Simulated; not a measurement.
**GaBr (quintet): trial inputs and their diagnosis**

2 inputs are run for GaBr (quintet) as typed; the log has to tell whether the result can be used and what must change.

The runs use an electronic-structure code, Gaussian basis; the settings change from run to run.

26 further runs of the same task are left out: 11 for a known fault of the program, 7 that didn't finish, 8 set aside as unsound or not needed.

## 1. What is computed

The geometry is a PBE0/def2-TZVPD stationary point (not a proven minimum) of the parent state, kept for this charge and spin. No spin-orbit coupling is included. 

2 atoms, charge 0, spin multiplicity 5.

Atoms are counted from 1 here; the program's logs count them from 0.

Bond lengths: Ga1–Br2 2.416 Å.

As a file:

```
Ga    0.00000    0.00000    0.00000
Br    0.00000    0.00000    2.41580
```

## 2. Attempt 1

in.yaml reads:

```yaml
crystal:
  periodic: [false, false, false]
  atoms:
    - {symbol: Ga, position_ang: [0.000000, 0.000000, 0.000000]}
    - {symbol: Br, position_ang: [0.000000, 0.000000, 2.415800]}
basis:
  gaussian: {orbitals: "6-31G*"}
magnetization: {spin_polarized: false, initial_magnetization: 5}
hamiltonian: {pseudopotentials: {relativity: none}}
correlation: {method: bccd, electrons: outside_noble_gas}
scf: {lower_state_search: off}
output: {forces: true}
```

Started as:

```bash
$ dft run in.yaml --threads 1 --pin off --events-out ev --progress --plain --max-ram 2393MiB
```

The program printed:

```text
Error: a molecule whose nuclei and cores have a total charge of 66 cannot have a net charge of 0 together with 5 unpaired electrons
```

It took 0.03 s on 1 thread of Arm Neoverse N1, shared host.

Diagnosis: The run was refused. The number of unpaired electrons doesn't fit the electron count. To mend it, make charge and initial_magnetization agree.

## 3. Attempt 2

in.yaml reads:

```yaml
crystal:
  periodic: [false, false, false]
  atoms:
    - {symbol: Ga, position_ang: [0.000000, 0.000000, 0.000000]}
    - {symbol: Br, position_ang: [0.000000, 0.000000, 2.415800]}
basis:
  gaussian: {orbitals: STO-3G}
magnetization: {spin_polarized: true, initial_magnetization: 5}
hamiltonian: {xc: {name: r2SCAN}}
correlation: {method: ccsdtq, electrons: valence}
```

Launched as before.

The program printed:

```text
Error: a molecule whose nuclei and cores have a total charge of 66 cannot have a net charge of 0 together with 5 unpaired electrons
```

It took 0.03 s on 1 thread of Arm Neoverse N1, shared host.

**Diagnosis.** The run was refused. The number of unpaired electrons doesn't fit the electron count. Fix: make charge and initial_magnetization agree.

## 4. How the runs ended

```csv
attempt,level,ended,cause,time
1,BCCD on ROHF/6-31G*,refused,the number of unpaired electrons doesn't fit the electron count,0.03 s
2,CCSDTQ/STO-3G,refused,the number of unpaired electrons doesn't fit the electron count,0.03 s
```

2 refused.
